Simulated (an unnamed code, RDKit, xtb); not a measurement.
# Isomers of C7H7NO, a sample narrowed down

Which of a sample of isomers of C7H7NO is the most stable in the gas at 298.15 K, and what are its properties? The sample is small against all isomers, and the most stable one of this formula need not be in it.

The funnel: GFN2-xTB relaxations, single points with a density functional, relaxations at B3LYP-D3(BJ)/def2-SVP, harmonic vibrations (at GFN2-xTB), and a last energy at a higher level. All values are calculated.

### 1 Drawing up candidates

Isomers were taken from a list of plausible structures; this is a sample, not all of them. That gives 14 candidates, of which 1 could not be built in three dimensions.

```
label                                         SMILES     spin
 c117                                C#Cc1[nH]ccc1OC  singlet
 c162  O=CN[C@@]12[C@@H]3[C@H]4[C@@H]3[C@@H]1[C@H]42  singlet
 c273                              C#C/C(C=C)=C/NC=O  singlet
 c313                              CC(C)(C#N)c1cc1=O  singlet
 c332                                 Cc1ccc(C=O)cn1  singlet
 c333                                 C#Cc1ccc(CN)o1  singlet
 c474                                 C#CCNC(=O)CC#C  singlet
 c483                                N=C/C=C\c1ccco1  singlet
 c576                            N#CC[C@@H]1CC=CC1=O  singlet
 c820                                C#CC(=N)CCC=C=O  singlet
 c858                                 C#CC1=CCOCN=C1  singlet
 c886                            C=C(/C=C/C#N)C(C)=O  singlet
 c928                          N#C[C@@H]1CC=CC(=O)C1  singlet
```

Candidates are built by distance geometry, with a force field where one applies, in up to four conformers (letters a to d).

### 2 Cheap relaxation of all starts

All 25 starts are relaxed the same way. One of them, c273a (taken from a list of plausible isomers, embedded by distance geometry and MMFF94), in full:

Contents of start.xyz:

```xyz
16
c273a
C     -3.091360     1.103004     0.539540
C     -1.875906     0.746352     0.469914
C     -0.558232     0.408191     0.342195
C     -0.001797    -0.569910     1.386072
C     -0.698013    -1.036646     2.440154
C      0.184298     0.913584    -0.670299
C      2.127767     1.186297    -2.010841
N      1.487432     0.627310    -0.952191
O      1.679623     1.940461    -2.832251
H     -4.104874     1.422970     0.570262
H      1.015098    -0.827515     1.308318
H     -1.704026    -0.877724     2.582503
H     -0.160449    -1.783441     3.096853
H     -0.343238     1.525692    -1.384884
H      2.003333    -0.042858    -0.361222
H      3.175182     0.826460    -2.064624
```

Launch:

```sh
$ xtb start.xyz --gfn 2 --opt
```

The program printed, shortened:

```text
* xtb version 6.7.1
[...]
          :  # basis functions                  43          :
[...]
          :  # electrons                        46          :
[...]
          :  Hamiltonian                  GFN2-xTB          :
[...]
          :  net charge                          0          :
          :  unpaired electrons                  0          :
[...]
   *** convergence criteria satisfied after 13 iterations ***
[...]
   *** GEOMETRY OPTIMIZATION CONVERGED AFTER 11 ITERATIONS ***
[...]
   *** convergence criteria satisfied after 3 iterations ***
[...]
         ::                     SUMMARY                     ::
         :::::::::::::::::::::::::::::::::::::::::::::::::::::
         :: total energy             -25.425638835052 Eh    ::
         :: gradient norm              0.000937187634 Eh/a0 ::
         :: HOMO-LUMO gap              2.829210973033 eV    ::
         ::.................................................::
         :: SCC energy               -25.888596671932 Eh    ::
         :: -> isotropic ES            0.032928003489 Eh    ::
         :: -> anisotropic ES          0.003093479243 Eh    ::
         :: -> anisotropic XC          0.018206491366 Eh    ::
         :: -> dispersion             -0.011463627707 Eh    ::
         :: repulsion energy           0.462957836880 Eh    ::
         :: add. restraining           0.000000000000 Eh    ::
         :: total charge               0.000000000000 e     ::
         :::::::::::::::::::::::::::::::::::::::::::::::::::::
[...]
        23        2.0000           -0.3754266             -10.2159 (HOMO)
        24                         -0.2714550              -7.3867 (LUMO)
[...]
     #   Z          covCN         q      C6AA      α(0)
     1   6          1.909    -0.100    33.884     9.401
     2   6          1.993    -0.018    31.514     9.066
     3   6          2.951     0.012    27.737     8.638
     4   6          2.897    -0.024    28.609     8.770
     5   6          2.840    -0.086    30.136     8.996
     6   6          2.860     0.020    27.555     8.604
     7   6          2.703     0.252    22.766     7.810
     8   7          2.685    -0.129    23.804     7.246
     9   8          0.857    -0.377    21.227     6.177
    10   1          0.928     0.080     1.978     2.199
    11   1          0.925     0.020     2.730     2.584
    12   1          0.926     0.048     2.344     2.394
    13   1          0.926     0.038     2.475     2.460
    14   1          0.926     0.078     2.004     2.214
[...]
molecular dipole:
                 x           y           z       tot (Debye)
 q only:        0.151      -0.742       0.946
   full:        0.385      -0.950       1.121       3.860
molecular quadrupole (traceless):
[...]
          | TOTAL ENERGY              -25.425638835052 Eh   |
          | GRADIENT NORM               0.000937187634 Eh/α |
          | HOMO-LUMO GAP               2.829210973033 eV   |
           -------------------------------------------------
[...]
```

Hardware: 4 threads of Arm Neoverse V1, shared host.

### 3 What the search left

25 of the 25 relaxations converged; 1 ended on a minimum already found. 24 distinct structures remain, the lowest 22 here:

```
label  start                                   SMILES after     spin  energy (kcal/mol)
c332a  drawn                                 Cc1ccc(C=O)cn1  singlet                0.0
c332b  drawn                                 Cc1ccc(C=O)cn1  singlet                0.3
c576a  drawn                            N#CC[C@@H]1CC=CC1=O  singlet               20.4
c576b  drawn                            N#CC[C@@H]1CC=CC1=O  singlet               20.6
c928a  drawn                          N#C[C@@H]1CC=CC(=O)C1  singlet               21.0
c576c  drawn                            N#CC[C@@H]1CC=CC1=O  singlet               22.8
c483a  drawn                                N=C/C=C\c1ccco1  singlet               24.9
c483b  drawn                                N=C/C=C\c1ccco1  singlet               26.1
c117a  drawn                                C#Cc1[nH]ccc1OC  singlet               30.9
c333a  drawn                                 C#Cc1ccc(CN)o1  singlet               39.9
c333b  drawn                                 C#Cc1ccc(CN)o1  singlet               41.5
c886a  drawn                            C=C(/C=C/C#N)C(C)=O  singlet               48.6
c858a  drawn                                 C#CC1=CCOCN=C1  singlet               53.8
c273a  drawn                              C#C/C(C=C)=C/NC=O  singlet               55.9
c273b  drawn                              C#C/C(C=C)=C/NC=O  singlet               61.0
c162a  drawn  O=CN[C@@]12[C@@H]3[C@H]4[C@@H]3[C@@H]1[C@H]42  singlet               62.3
c162b  drawn  O=CN[C@@]12[C@@H]3[C@H]4[C@@H]3[C@@H]1[C@H]42  singlet               62.8
c313b  drawn                              CC(C)(C#N)c1cc1=O  singlet               63.0
c313a  drawn                              CC(C)(C#N)c1cc1=O  singlet               63.3
c474a  drawn                                 C#CCNC(=O)CC#C  singlet               66.8
c820c  drawn                                C#CC(=N)CCC=C=O  singlet               68.4
c820b  drawn                                C#CC(=N)CCC=C=O  singlet               68.8
```

### 4 Screening with a density functional

A choice of the minima (the low ones first, few conformers of a pattern, up to a cap) and the lowest that fell apart get a single point at r2SCAN-D4/def2-SVP on the tight-binding geometry, and one at HF/STO-3G for comparison. The lowest singlets are also tried as triplets at the same geometry (label ending in t). Within 30 kcal/mol but not screened, among others: c576c. The first, c332a:

Contents of input.yaml:

```yaml
crystal:
  periodic: [false, false, false]
  atoms:
    - {symbol: C, position_ang: [-0.871390, 0.150455, -2.857364]}
    - {symbol: C, position_ang: [-0.561139, -0.154080, -1.428784]}
    - {symbol: C, position_ang: [-1.169012, -1.225874, -0.768282]}
    - {symbol: C, position_ang: [-0.847531, -1.465396, 0.549592]}
    - {symbol: C, position_ang: [0.076598, -0.628480, 1.185421]}
    - {symbol: C, position_ang: [0.449762, -0.842867, 2.585604]}
    - {symbol: C, position_ang: [0.624134, 0.412025, 0.435158]}
    - {symbol: "N", position_ang: [0.315862, 0.639925, -0.825155]}
    - {symbol: O, position_ang: [0.017912, -1.716596, 3.293216]}
    - {symbol: H, position_ang: [-0.613802, -0.699135, -3.487758]}
    - {symbol: H, position_ang: [-0.305448, 1.020035, -3.176620]}
    - {symbol: H, position_ang: [-1.935289, 0.346788, -2.978529]}
    - {symbol: H, position_ang: [-1.877516, -1.849991, -1.291499]}
    - {symbol: H, position_ang: [-1.287697, -2.279911, 1.106490]}
    - {symbol: H, position_ang: [1.191008, -0.110619, 2.964939]}
    - {symbol: H, position_ang: [1.343664, 1.093104, 0.873187]}
basis:
  gaussian:
    orbitals: def2-SVP
hamiltonian:
  xc: r2scan
  dispersion: d4
scf:
  lower_state_search: off
```

Launch:

```sh
$ dft run input.yaml --threads 4 --pin off --max-ram 7830MiB --events-out events.jsonl --progress --plain --runs-dir runs
```

The program printed, shortened:

```text
Warning: RAYON_NUM_THREADS=4 ignored (pool sized by the plan → 4); use --threads N
Functional definition: r2SCAN
  name "r2SCAN"
[...]
1827 factors; their error is unknown
[...]
mean field -10895.54313032 eV, -400.4038247750 hartree, gradient 2.6e-6 eV, S^2 0.000000; 0 other end points of the search recorded, 0 dependent functions left out
reference -10895.54314111 eV, -400.4038251716 hartree; 32, 32 occupied and 129, 129 virtual orbitals, 1827 factors
Total energy: -10895.65982635 eV, -400.4081132749 hartree
Checks for a lower state left out: stability, starts, cluster_reference, orbital_swaps, neighbouring_geometries, increment
```

It took 2.3 s on 4 threads of Arm Neoverse V1, shared host; peak memory 0.22 GiB.

Relative energies in kcal/mol, each column from its lowest structure that stays in one piece:

```
 label                 SMILES     spin  GFN2-xTB  HF/STO-3G  r2SCAN-D4/def2-SVP
 c332a         Cc1ccc(C=O)cn1  singlet       0.0        2.4                 0.0
 c332b         Cc1ccc(C=O)cn1  singlet       0.3        2.8                 0.7
 c576a    N#CC[C@@H]1CC=CC1=O  singlet      20.4        1.2                19.5
 c928a  N#C[C@@H]1CC=CC(=O)C1  singlet      21.0        0.0                19.5
 c576b    N#CC[C@@H]1CC=CC1=O  singlet      20.6        1.9                19.7
 c483a        N=C/C=C\c1ccco1  singlet      24.9       41.4                33.2
 c483b        N=C/C=C\c1ccco1  singlet      26.1       43.5                35.1
c332at         Cc1ccc(C=O)cn1  triplet         –          –                66.6
c576at    N#CC[C@@H]1CC=CC1=O  triplet         –          –                92.8
```

### 5 Relaxing the best candidates

3 candidates are relaxed at B3LYP-D3(BJ)/def2-SVP (chosen among the lowest in one piece, one conformer a pattern). The first, c332a:

Edit input.yaml of step 4 so:

```diff
@@ -10,3 +10,3 @@
     - {symbol: C, position_ang: [0.624134, 0.412025, 0.435158]}
-    - {symbol: "N", position_ang: [0.315862, 0.639925, -0.825155]}
+    - {symbol: N, position_ang: [0.315862, 0.639925, -0.825155]}
     - {symbol: O, position_ang: [0.017912, -1.716596, 3.293216]}
@@ -20,8 +20,5 @@
 basis:
-  gaussian:
-    orbitals: def2-SVP
-hamiltonian:
-  xc: r2scan
-  dispersion: d4
-scf:
-  lower_state_search: off
+  gaussian: {orbitals: def2-SVP}
+hamiltonian: {xc: {name: B3LYP}, dispersion: d3bj}
+scf: {lower_state_search: "off"}
+relax: {f_tol: 0.006}
```

Launch:

```sh
$ dft run input.yaml --threads 4 --pin off --max-ram 7830MiB --events-out events.jsonl --progress --plain --runs-dir runs
```

The program printed, shortened:

```text
Warning: RAYON_NUM_THREADS=4 ignored (pool sized by the plan → 4); use --threads N
[...]
Functional definition: B3LYP
  name "B3LYP"
[...]
1862 factors; integrals over basis functions are off by at most 3.2e-4 eV
[...]
mean field -10901.83320552 eV, -400.6349807751 hartree, gradient 1.6e-6 eV, S^2 0.000000; 0 other end points of the search recorded, 0 dependent functions left out
[...]
reference -10901.83346914 eV, -400.6349904627 hartree; 32, 32 occupied and 129, 129 virtual orbitals, 1862 factors
relax step   1: F+E_penalty+E_count = -10902.58763568 eV  Δ(F+E_penalty+E_count) = +0.000e0 eV  max|allowed force component| = 5.109e-1 eV/Å  Δτ_max = 0.0000 Å  (19 SCF iters, accepted)
[...]
relax step   5: F+E_penalty+E_count = -10902.64024367 eV  Δ(F+E_penalty+E_count) = +1.426e-4 eV  max|allowed force component| = 7.310e-2 eV/Å  Δτ_max = 0.0086 Å  (17 SCF iters, rejected (line search))
[...]
Atom 7 at     0.328010     0.656825    -0.829832 Å, force    -0.001311     0.000400    -0.001562 eV/Å
Atom 8 at     0.019369    -1.724303     3.307646 Å, force    -0.000772    -0.001051    -0.000605 eV/Å
Atom 9 at    -0.623964    -0.706741    -3.522769 Å, force     0.000782    -0.001012    -0.000701 eV/Å
Atom 10 at    -0.313143     1.029538    -3.211789 Å, force    -0.000451    -0.000584     0.000200 eV/Å
Atom 11 at    -1.956551     0.344822    -3.010165 Å, force    -0.001031     0.000200     0.000791 eV/Å
Atom 12 at    -1.886350    -1.855451    -1.301188 Å, force     0.000132    -0.000212     0.000911 eV/Å
Atom 13 at    -1.294492    -2.294275     1.121347 Å, force    -0.000057     0.000637     0.000827 eV/Å
Atom 14 at     1.206872    -0.106592     3.001164 Å, force     0.000754     0.000725    -0.000136 eV/Å
Atom 15 at     1.359499     1.091431     0.912592 Å, force    -0.000477    -0.000154     0.000704 eV/Å
Dipole moment:    -0.138351     0.048195    -0.456227 e Å
Checks for a lower state left out: stability, starts, cluster_reference, orbital_swaps, neighbouring_geometries, increment
```

Run time: 18 s. Hardware: 4 threads of Arm Neoverse V1, shared host; peak memory 0.49 GiB.

Energy change by step (eV): 0.0000, -0.0487, -0.0527, -0.0527, -0.0526, -0.0529.

After the run. Bond lengths: C1–C2 1.504 Å, C2–C3 1.412 Å, C3–C4 1.386 Å, C4–C5 1.405 Å, C5–C6 1.479 Å, C5–C7 1.400 Å, C2–N8 1.340 Å, C7–N8 1.333 Å, C6–O9 1.210 Å, C1–H10 1.103 Å, C1–H11 1.097 Å, C1–H12 1.102 Å, C3–H13 1.093 Å, C4–H14 1.092 Å, C6–H15 1.121 Å, C7–H16 1.098 Å. Some angles: C1–C2–C3 120.7°, C1–C2–N8 117.4°, C3–C2–N8 121.9°, C2–C3–C4 119.3°, C3–C4–C5 118.6°, C4–C5–C6 121.2°, C4–C5–C7 117.8°, C6–C5–C7 121.0°, C5–C6–O9 124.4°, C5–C7–N8 123.8°.

### 6 After refinement

```
label     spin  r2SCAN-D4/def2-SVP (kcal/mol)  B3LYP-D3(BJ)/def2-SVP, relaxed (kcal/mol)  time
c332a  singlet                            0.0                                        0.0  18 s
c928a  singlet                           19.5                                       17.9  31 s
c576a  singlet                           19.5                                       18.6  36 s
```

c332a: Bond lengths: C1–C2 1.504 Å, C2–C3 1.412 Å, C3–C4 1.386 Å, C4–C5 1.405 Å, C5–C6 1.479 Å, C5–C7 1.400 Å, C2–N8 1.340 Å, C7–N8 1.333 Å, C6–O9 1.210 Å, C1–H10 1.103 Å, C1–H11 1.097 Å, C1–H12 1.102 Å, C3–H13 1.093 Å, C4–H14 1.092 Å, C6–H15 1.121 Å, C7–H16 1.098 Å. Some angles: C1–C2–C3 120.7°, C1–C2–N8 117.4°, C3–C2–N8 121.9°, C2–C3–C4 119.3°, C3–C4–C5 118.6°, C4–C5–C6 121.2°, C4–C5–C7 117.8°, C6–C5–C7 121.0°, C5–C6–O9 124.4°, C5–C7–N8 123.8°.

c928a: Bond lengths: C1–C2 1.466 Å, C2–C3 1.542 Å, C3–C4 1.501 Å, C4–C5 1.345 Å, C5–C6 1.481 Å, C2–C7 1.540 Å, C6–C7 1.526 Å, C1–N8 1.158 Å, C6–O9 1.214 Å, C2–H10 1.105 Å, C3–H11 1.101 Å, C3–H12 1.106 Å, C4–H13 1.095 Å, C5–H14 1.093 Å, C7–H15 1.105 Å, C7–H16 1.098 Å. Some angles: C1–C2–C3 111.3°, C1–C2–C7 111.7°, C3–C2–C7 110.9°, C2–C1–N8 178.9°, C2–C3–C4 111.4°, C3–C4–C5 123.5°, C4–C5–C6 122.4°, C5–C6–C7 116.2°, C5–C6–O9 122.1°, C7–C6–O9 121.6°.

c576a: Bond lengths: C1–C2 1.462 Å, C2–C3 1.534 Å, C3–C4 1.540 Å, C4–C5 1.507 Å, C5–C6 1.345 Å, C3–C7 1.544 Å, C6–C7 1.480 Å, C1–N8 1.159 Å, C7–O9 1.210 Å, C2–H10 1.103 Å, C2–H11 1.102 Å, C3–H12 1.104 Å, C4–H13 1.105 Å, C4–H14 1.102 Å, C5–H15 1.093 Å, C6–H16 1.090 Å. Some angles: C1–C2–C3 112.7°, C2–C1–N8 178.1°, C2–C3–C4 116.7°, C2–C3–C7 110.7°, C4–C3–C7 104.9°, C3–C4–C5 104.1°, C4–C5–C6 113.3°, C5–C6–C7 109.9°, C3–C7–C6 107.0°, C3–C7–O9 124.8°.

### 7 Harmonic analysis of the finalists

The lowest few in one piece go on as finalists. In this search the thermal terms come from GFN2-xTB at its own nearest minimum. The first, c332a:

Contents of start.xyz:

```xyz
16
c332a
C     -0.879334     0.150829    -2.878613
C     -0.556742    -0.143599    -1.439180
C     -1.169446    -1.225073    -0.769917
C     -0.850646    -1.471477     0.556098
C      0.077409    -0.630526     1.192672
C      0.458567    -0.841773     2.606003
C      0.631057     0.415746     0.445547
N      0.328010     0.656825    -0.829832
O      0.019369    -1.724303     3.307646
H     -0.623964    -0.706741    -3.522769
H     -0.313143     1.029538    -3.211789
H     -1.956551     0.344822    -3.010165
H     -1.886350    -1.855451    -1.301188
H     -1.294492    -2.294275     1.121347
H      1.206872    -0.106592     3.001164
H      1.359499     1.091431     0.912592
```

Launch:

```sh
$ xtb start.xyz --gfn 2 --ohess tight
```

The program printed, shortened:

```text
* xtb version 6.7.1
[...]
          :  # basis functions                  43          :
[...]
          :  # electrons                        46          :
[...]
          :  Hamiltonian                  GFN2-xTB          :
[...]
          :  net charge                          0          :
          :  unpaired electrons                  0          :
[...]
   *** convergence criteria satisfied after 12 iterations ***
[...]
   *** GEOMETRY OPTIMIZATION CONVERGED AFTER 5 ITERATIONS ***
[...]
   *** convergence criteria satisfied after 3 iterations ***
[...]
         ::                     SUMMARY                     ::
         :::::::::::::::::::::::::::::::::::::::::::::::::::::
         :: total energy             -25.514755869877 Eh    ::
         :: gradient norm              0.000428610746 Eh/a0 ::
         :: HOMO-LUMO gap              2.242431124541 eV    ::
         ::.................................................::
         :: SCC energy               -25.900923176406 Eh    ::
         :: -> isotropic ES            0.030240480484 Eh    ::
         :: -> anisotropic ES          0.001574583835 Eh    ::
         :: -> anisotropic XC          0.017260628908 Eh    ::
         :: -> dispersion             -0.012328453403 Eh    ::
         :: repulsion energy           0.386167306529 Eh    ::
         :: add. restraining           0.000000000000 Eh    ::
         :: total charge               0.000000000000 e     ::
         :::::::::::::::::::::::::::::::::::::::::::::::::::::
[...]
        23        2.0000           -0.3820688             -10.3966 (HOMO)
        24                         -0.2996609              -8.1542 (LUMO)
[...]
molecular dipole:
                 x           y           z       tot (Debye)
 q only:       -0.216       0.351      -1.283
   full:       -0.285       0.198      -1.145       3.040
molecular quadrupole (traceless):
[...]
          | TOTAL ENERGY              -25.514755869877 Eh   |
          | TOTAL ENTHALPY            -25.384360196099 Eh   |
          | TOTAL FREE ENERGY         -25.427298313921 Eh   |
          | GRADIENT NORM               0.000428665001 Eh/α |
[...]
```

### 8 Zero-point energy and free-energy terms

As xtb prints them, at 298.15 K, with its own treatment of low modes:

```
label                 SMILES     spin  lowest mode (cm⁻¹)  zero-point (kcal/mol)  G − E (kcal/mol)
c332a         Cc1ccc(C=O)cn1  singlet                  56                   75.9              54.9
c928a  N#C[C@@H]1CC=CC(=O)C1  singlet                  78                   76.9              56.1
c576a    N#CC[C@@H]1CC=CC1=O  singlet                  47                   76.5              55.4
```

### 9 Last filter: a higher level

Each finalist gets a single point at CCSD(T)/def2-SVP + MP2/def2-TZVPP - MP2/def2-SVP.

c332a, CCSD(T)/def2-SVP:

Contents of input.yaml:

```yaml
crystal:
  periodic: [false, false, false]
  atoms:
    - {symbol: C, position_ang: [-0.879334, 0.150829, -2.878613]}
    - {symbol: C, position_ang: [-0.556742, -0.143599, -1.439180]}
    - {symbol: C, position_ang: [-1.169446, -1.225073, -0.769917]}
    - {symbol: C, position_ang: [-0.850646, -1.471477, 0.556098]}
    - {symbol: C, position_ang: [0.077409, -0.630526, 1.192672]}
    - {symbol: C, position_ang: [0.458567, -0.841773, 2.606003]}
    - {symbol: C, position_ang: [0.631057, 0.415746, 0.445547]}
    - {symbol: "N", position_ang: [0.328010, 0.656825, -0.829832]}
    - {symbol: O, position_ang: [0.019369, -1.724303, 3.307646]}
    - {symbol: H, position_ang: [-0.623964, -0.706741, -3.522769]}
    - {symbol: H, position_ang: [-0.313143, 1.029538, -3.211789]}
    - {symbol: H, position_ang: [-1.956551, 0.344822, -3.010165]}
    - {symbol: H, position_ang: [-1.886350, -1.855451, -1.301188]}
    - {symbol: H, position_ang: [-1.294492, -2.294275, 1.121347]}
    - {symbol: H, position_ang: [1.206872, -0.106592, 3.001164]}
    - {symbol: H, position_ang: [1.359499, 1.091431, 0.912592]}
basis:
  gaussian:
    orbitals: def2-SVP
correlation:
  method: ccsd_t
  frozen_orbitals: {C: 1, "N": 1, O: 1, H: 0}
```

Launch:

```sh
$ dft run input.yaml --threads 4 --pin off --max-ram 7830MiB --events-out events.jsonl --progress --plain --runs-dir runs
```

The program printed, shortened:

```text
Warning: RAYON_NUM_THREADS=4 ignored (pool sized by the plan → 4); use --threads N
Functional definition: HF
  name "HF"
[...]
1654 factors; integrals over basis functions are off by at most 1.2e-3 eV
[...]
mean field -10834.58310993 eV, -398.1635853458 hartree, gradient 2.6e-6 eV, S^2 0.000000; 0 other end points of the search recorded, 0 dependent functions left out; unrestricted orbitals would lower it
9 core orbitals not correlated: weight in the atoms' cores, before any rotation towards them, 1.000 or more for the frozen orbitals, at most 0.000 for the correlated occupied ones
reference -10834.58310993 eV, -398.1635853458 hartree; 23, 23 occupied and 129, 129 virtual orbitals, 1654 factors
second order -34.01208956 eV of doubles, -0.00000000 eV of singles
cycle   1  -34.04966611 eV  change   -3.8e-2 eV  update   1.6e-1
[...]
cycle  10  -35.32600562 eV  change   -4.5e-5 eV  update   3.4e-5
perturbative correction -1.49524320 eV, -0.0549491741 hartree
Total energy: -10871.40435875 eV, -399.5167412817 hartree
```

Run time: 69 s. Hardware: 4 threads of Arm Neoverse V1, shared host; peak memory 1.9 GiB.

[end of part 1 of 2]
